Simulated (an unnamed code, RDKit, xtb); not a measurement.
# C2H7BrGaN: ranking a sample of isomers, part 2 of 2

Which of a sample of isomers of C2H7BrGaN is the most stable in the gas at 298.15 K, and what are its properties? The sample is small against all isomers, and the most stable one of this formula need not be in it.

xtb, the unnamed code and PySCF; isolated molecules. Earlier steps stand in the parts before.

### 10 Last filter: a higher level

Each finalist gets a single point at CCSD(T)/def2-SVP + MP2/def2-TZVPP - MP2/def2-SVP.

c581c, CCSD(T)/def2-SVP:

File input.yaml:

```yaml
crystal:
  periodic: [false, false, false]
  atoms:
    - {symbol: C, position_ang: [-0.950236, -0.275169, -1.058922]}
    - {symbol: C, position_ang: [2.523897, -1.426640, -0.861129]}
    - {symbol: Br, position_ang: [1.010508, 0.178704, 1.931574]}
    - {symbol: Ga, position_ang: [0.813083, -0.592732, -0.262816]}
    - {symbol: N, position_ang: [3.624058, -1.459614, 0.081548]}
    - {symbol: H, position_ang: [-1.719395, -0.782543, -0.456060]}
    - {symbol: H, position_ang: [-1.172893, 0.802857, -1.036760]}
    - {symbol: H, position_ang: [-1.013759, -0.633952, -2.096208]}
    - {symbol: H, position_ang: [2.291037, -2.452899, -1.196683]}
    - {symbol: H, position_ang: [2.839406, -0.905710, -1.782662]}
    - {symbol: H, position_ang: [3.350239, -1.951818, 0.929843]}
    - {symbol: H, position_ang: [3.854761, -0.517447, 0.391378]}
basis:
  gaussian:
    orbitals: def2-SVP
magnetization:
  spin_polarized: false
  initial_magnetization: 0
correlation:
  method: ccsd_t
  frozen_orbitals: {C: 1, "N": 1, Br: 9, Ga: 9, H: 0}
```

Command:

```sh
$ dft run input.yaml --threads 2 --pin off --max-ram 5220MiB --events-out events.jsonl --progress --plain --runs-dir runs
```

Log (excerpt; [...] marks lines left out):

```text
Warning: RAYON_NUM_THREADS=2 ignored (pool sized by the plan → 2); use --threads N
Functional definition: HF
  name "HF"
[...]
1425 factors; integrals over basis functions are off by at most 1.2e-3 eV
[...]
mean field -125970.12269310 eV, -4629.3166233555 hartree, gradient 4.6e-6 eV, S^2 0.000000; 0 other end points of the search recorded, 0 dependent functions left out
21 core orbitals not correlated: weight in the atoms' cores, before any rotation towards them, 1.000 or more for the frozen orbitals, at most 0.000 for the correlated occupied ones
reference -125970.12269310 eV, -4629.3166233555 hartree; 25, 25 occupied and 95, 95 virtual orbitals, 1425 factors
second order -24.56794593 eV of doubles, -0.00000000 eV of singles
cycle   1  -24.68254658 eV  change   -1.1e-1 eV  update   1.1e-1
[...]
cycle   9  -25.42607947 eV  change   -2.5e-5 eV  update   3.1e-5
perturbative correction -0.73490469 eV, -0.0270072491 hartree
Total energy: -125996.28367726 eV, -4630.2780217908 hartree
```

It took 1.7 min on 2 threads of AMD EPYC 7R43 (Zen 3), shared host; peak memory 1.1 GiB.

### 11 c581c at MP2/def2-TZVPP

Edit input.yaml of step 10 so:

```diff
@@ -7,3 +7,3 @@
     - {symbol: Ga, position_ang: [0.813083, -0.592732, -0.262816]}
-    - {symbol: N, position_ang: [3.624058, -1.459614, 0.081548]}
+    - {symbol: "N", position_ang: [3.624058, -1.459614, 0.081548]}
     - {symbol: H, position_ang: [-1.719395, -0.782543, -0.456060]}
@@ -17,8 +17,5 @@
   gaussian:
-    orbitals: def2-SVP
-magnetization:
-  spin_polarized: false
-  initial_magnetization: 0
+    orbitals: def2-TZVPP
 correlation:
-  method: ccsd_t
+  method: mp2
   frozen_orbitals: {C: 1, "N": 1, Br: 9, Ga: 9, H: 0}
```

Command:

```sh
$ dft run input.yaml --threads 2 --pin off --max-ram 5220MiB --events-out events.jsonl --progress --plain --runs-dir runs
```

Log:

```text
Warning: RAYON_NUM_THREADS=2 ignored (pool sized by the plan → 2); use --threads N
Functional definition: HF
  name "HF"
  exchange = exact_x
  correlation = 0
1743 factors; integrals over basis functions are off by at most 1.2e-3 eV
mean field evaluation 1: about -125985.5922 eV, gradient 4.0e1 eV
mean field evaluation 2: about -125985.7461 eV, gradient 4.0e1 eV
mean field evaluation 4: about -125989.5901 eV, gradient 4.6e0 eV
mean field evaluation 8: about -125989.6505 eV, gradient 3.7e-1 eV
mean field -125989.65095828 eV, -4630.0342738642 hartree, gradient 2.7e-6 eV, S^2 0.000000; 0 other end points of the search recorded, 0 dependent functions left out
21 core orbitals not correlated: weight in the atoms' cores, before any rotation towards them, 1.000 or more for the frozen orbitals, at most 0.000 for the correlated occupied ones
reference -125989.65095828 eV, -4630.0342738642 hartree; 25, 25 occupied and 241, 241 virtual orbitals, 1743 factors
second order -29.16162690 eV of doubles, -0.00000000 eV of singles
Total energy: -126018.81258518 eV, -4631.1059438863 hartree
```

Wall time 21 s (2 threads of AMD EPYC 7R43 (Zen 3), shared host); peak memory 0.87 GiB.

### 12 c781ar at CCSD(T)/def2-SVP

File input.yaml:

```yaml
crystal:
  periodic: [false, false, false]
  atoms:
    - {symbol: C, position_ang: [-1.185533, -1.465573, -2.407571]}
    - {symbol: C, position_ang: [1.529676, -1.569267, -0.264541]}
    - {symbol: Br, position_ang: [2.640158, -2.639024, -1.482548]}
    - {symbol: Ga, position_ang: [0.304325, -0.598243, -1.481773]}
    - {symbol: "N", position_ang: [0.681737, 1.157585, -1.735791]}
    - {symbol: H, position_ang: [-0.843058, -2.404950, -2.867328]}
    - {symbol: H, position_ang: [-1.986161, -1.717567, -1.694431]}
    - {symbol: H, position_ang: [-1.612093, -0.824263, -3.192145]}
    - {symbol: H, position_ang: [1.463408, 1.639748, -1.309357]}
    - {symbol: H, position_ang: [0.212003, 1.745817, -2.413067]}
    - {symbol: H, position_ang: [2.221351, -0.937975, 0.308037]}
    - {symbol: H, position_ang: [1.048989, -2.285349, 0.414382]}
basis:
  gaussian:
    orbitals: def2-SVP
correlation:
  method: ccsd_t
  frozen_orbitals: {C: 1, "N": 1, Br: 9, Ga: 9, H: 0}
```

Command:

```sh
$ dft run input.yaml --threads 2 --pin off --max-ram 5220MiB --events-out events.jsonl --progress --plain --runs-dir runs
```

Log (excerpt; [...] marks lines left out):

```text
Warning: RAYON_NUM_THREADS=2 ignored (pool sized by the plan → 2); use --threads N
Functional definition: HF
  name "HF"
[...]
1425 factors; integrals over basis functions are off by at most 8.8e-4 eV
[...]
mean field -125969.29424541 eV, -4629.2861784646 hartree, gradient 2.6e-6 eV, S^2 0.000000; 0 other end points of the search recorded, 0 dependent functions left out
21 core orbitals not correlated: weight in the atoms' cores, before any rotation towards them, 1.000 or more for the frozen orbitals, at most 0.000 for the correlated occupied ones
reference -125969.29424541 eV, -4629.2861784646 hartree; 25, 25 occupied and 95, 95 virtual orbitals, 1425 factors
second order -24.70181336 eV of doubles, -0.00000000 eV of singles
cycle   1  -24.74635454 eV  change   -4.5e-2 eV  update   1.1e-1
[...]
cycle   9  -25.54099890 eV  change   -1.4e-5 eV  update   3.1e-5
perturbative correction -0.75162079 eV, -0.0276215547 hartree
Total energy: -125995.58686510 eV, -4630.2524144164 hartree
```

Wall time 82 s (2 threads of AMD EPYC 7R43 (Zen 3), shared host); peak memory 1.1 GiB.

### 13 The ranking

Energies in kcal/mol from c581c; G adds the thermal terms to the CCSD(T)/def2-SVP + MP2/def2-TZVPP - MP2/def2-SVP energy. The columns left of the relaxed level are at the tight-binding geometries, except for labels with r, relaxed at the screening level.

```
 label                   SMILES     spin  r2SCAN-D4/def2-SVP  PBE0-D3(BJ)/def2-SVP  HF/def2-SVP  MP2/def2-SVP  CCSD(T)/def2-SVP + MP2/def2-TZVPP - MP2/def2-SVP     G  share at equilibrium     T1
 c581c    [CH3][Ga]([Br])[CH2]N  singlet                 0.0                   0.0          0.0           0.0                                               0.0   0.0               100.0 %  0.010
c781ar  [CH3][Ga]([NH2])[CH2]Br  singlet                13.0                  18.5         19.1          16.0                                              12.4  10.5               < 0.1 %  0.011
```

Lowest found: c581c, `[CH3][Ga]([Br])[CH2]N`, a singlet. Bond lengths: C1–Ga4 1.961 Å, C2–Ga4 1.995 Å, Br3–Ga4 2.334 Å, C2–N5 1.449 Å, C1–H6 1.101 Å, C1–H7 1.101 Å, C1–H8 1.099 Å, C2–H9 1.105 Å, C2–H10 1.105 Å, N5–H11 1.018 Å, N5–H12 1.018 Å. Some angles: C1–Ga4–C2 135.8°, C1–Ga4–Br3 113.8°, C2–Ga4–Br3 110.3°, Ga4–C2–N5 117.7°, Ga4–C1–H6 109.3°, Ga4–C1–H7 109.4°, Ga4–C1–H8 112.5°, Ga4–C2–H9 107.4°, Ga4–C2–H10 107.3°, N5–C2–H9 109.7°.

```xyz
12

C    -0.9502   -0.2752   -1.0589
C     2.5239   -1.4266   -0.8611
Br    1.0105    0.1787    1.9316
Ga    0.8131   -0.5927   -0.2628
N     3.6241   -1.4596    0.0815
H    -1.7194   -0.7825   -0.4561
H    -1.1729    0.8029   -1.0368
H    -1.0138   -0.6340   -2.0962
H     2.2910   -2.4529   -1.1967
H     2.8394   -0.9057   -1.7827
H     3.3502   -1.9518    0.9298
H     3.8548   -0.5174    0.3914
```

### 14 Outcome

This closing draws on all 2 parts.

| quantity | value |
| --- | --- |
| lowest structure found | [CH3][Ga]([Br])[CH2]N, singlet |
| next finalist | [CH3][Ga]([NH2])[CH2]Br, singlet, 10.5 kcal/mol higher in G |
| share at equilibrium, among the finalists | 100.0 % |
| funnel | 11 starts, 7 minima at GFN2-xTB, 6 screening runs, 1 rescued, 3 relaxed, 2 ranked |

`[CH3][Ga]([Br])[CH2]N` comes out lowest. The margin of 10.5 kcal/mol over the next finalist is beyond the usual error of the last level; it says nothing of structures that weren't ranked. r2SCAN-D4/def2-SVP, PBE0-D3(BJ)/def2-SVP, HF/def2-SVP and MP2/def2-SVP already put its bonding pattern lowest among the structures in one piece. Lowest found is not proven lowest: the search is finite, and each finalist counts with one conformer. Only 3 drawn patterns were tried, so whole families of isomers are missing, and the result ranks this sample alone.
